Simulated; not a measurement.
**CH3BOS: vertical energies of changing the electron count, by script**

What does it cost to change the electron count of CH3BOS? The task is vertical energies of changing the electron count, for CH3BOS. SMILES: BSC=O.

Program: the Python package of the program. Level of theory: CAM-B3LYP/def2-SVP. These are calculated values, not measurements.

### 1 The structure

Bond lengths: B1–S2 1.886 Å, S2–C3 1.784 Å, C3–O4 1.311 Å, B1–H5 1.133 Å, B1–H6 1.246 Å, C3–H7 1.046 Å. Angles: B1–S2–C3 93.4°, S2–B1–H5 124.1°, S2–B1–H6 116.7°, H5–B1–H6 119.0°, S2–C3–O4 118.1°, S2–C3–H7 123.3°, O4–C3–H7 118.5°.

No structure file is read: the coordinates are typed or built in the script.

### 2 Script

ip_ch3bos.py reads:

```python
"""Vertical ionisation energy of CH3BOS."""

import dft


def energy(molecule, charge=0, unpaired=0):
    calc = (
        molecule.calculation()
        .basis(gaussian="def2-SVP")  # the orbital basis, by name
        .functional("cam_b3lyp")
    )
    if charge:
        calc = calc.charge(charge)
    if unpaired:
        calc = calc.spin("collinear", total=unpaired)
    report = calc.run().report
    if report["published_state_doubts"]:
        print("  doubts:", report["published_state_doubts"])
    return report["free_energy_ev"]

GEOMETRY = """
B     0.38250   -0.47430   -1.20770
S    -0.64070   -1.14310    0.22810
C    -0.45280    0.34400    1.19500
O     0.60180    0.44910    1.96730
H     1.50480   -0.59540   -1.29920
H    -0.22500    0.19630   -2.06380
H    -1.10930    1.15550    1.13460
"""


def main() -> None:
    geometry = dft.Crystal.molecule()
    for line in GEOMETRY.strip().splitlines():
        symbol, *xyz = line.split()
        geometry = geometry.atom(symbol, [float(v) for v in xyz])

    # delta-SCF style differences, no relaxation
    parent = energy(geometry, 0, 0)
    cation = energy(geometry, 1, 1)
    print(f"E(N)   = {parent:.5f} eV")
    print(f"E(N-1) = {cation:.5f} eV  (1 unpaired)")
    print(f"vertical ionisation energy {cation - parent:.3f} eV")


if __name__ == "__main__":
    main()
```

### 3 The input behind the calls

The engine receives this input (first run):

```yaml
crystal:
  periodic: [false, false, false]
  atoms:
    - { symbol: B, position_ang: [0.3825, -0.4743, -1.2077] }
    - { symbol: S, position_ang: [-0.6407, -1.1431, 0.2281] }
    - { symbol: C, position_ang: [-0.4528, 0.344, 1.195] }
    - { symbol: O, position_ang: [0.6018, 0.4491, 1.9673] }
    - { symbol: H, position_ang: [1.5048, -0.5954, -1.2992] }
    - { symbol: H, position_ang: [-0.225, 0.1963, -2.0638] }
    - { symbol: H, position_ang: [-1.1093, 1.1555, 1.1346] }
basis:
  gaussian:
    orbitals: def2-SVP
hamiltonian:
  xc: cam_b3lyp
```

### 4 The run

Started as:

```console
$ python ip_ch3bos.py
```

Log:

```text
E(N)   = -14634.54984 eV
E(N-1) = -14624.91099 eV  (1 unpaired)
vertical ionisation energy 9.639 eV
```

Run time: 8.1 s. Hardware: 1 thread of Intel Xeon Platinum 8375C at 2.90GHz (Ice Lake), shared host; peak memory 0.25 GiB.

### 5 What changed from run to run

The engine's inputs for the other runs:

Run 2, against run 1:

```diff
@@ -15,0 +16,4 @@
+magnetization:
+  spin_polarized: true
+  initial_magnetization: 1.0
+total_charge: 1.0
```

### 6 The runs side by side

One row for each of the 2 runs:

```
run             system  unpaired or total moment  energy (eV)  <S²>  SCF cycles  CPU time (s)
  1             CH3BOS                   not set  -14634.5498  0.00          19           1.6
  2  CH3BOS, charge +1                         1  -14624.9110  0.76          43             5
```

Totals carry meaning only in balanced differences at one level of theory.

### 7 Results

| quantity | value |
| --- | --- |
| vertical ionisation energy | 9.639 eV |
| runs compared | 2 |

The ionisation energy is a difference of two total energies at the neutral geometry. At this unrelaxed geometry removing an electron costs 9.64 eV. The geometry is a force-field or estimated start, not a minimum of this method, and the basis set is short of its limit. All parts are taken at fixed geometry, without zero-point energy. At an unrelaxed start these energies can be a whole eV from those at the minimum, and a small affinity can change sign.
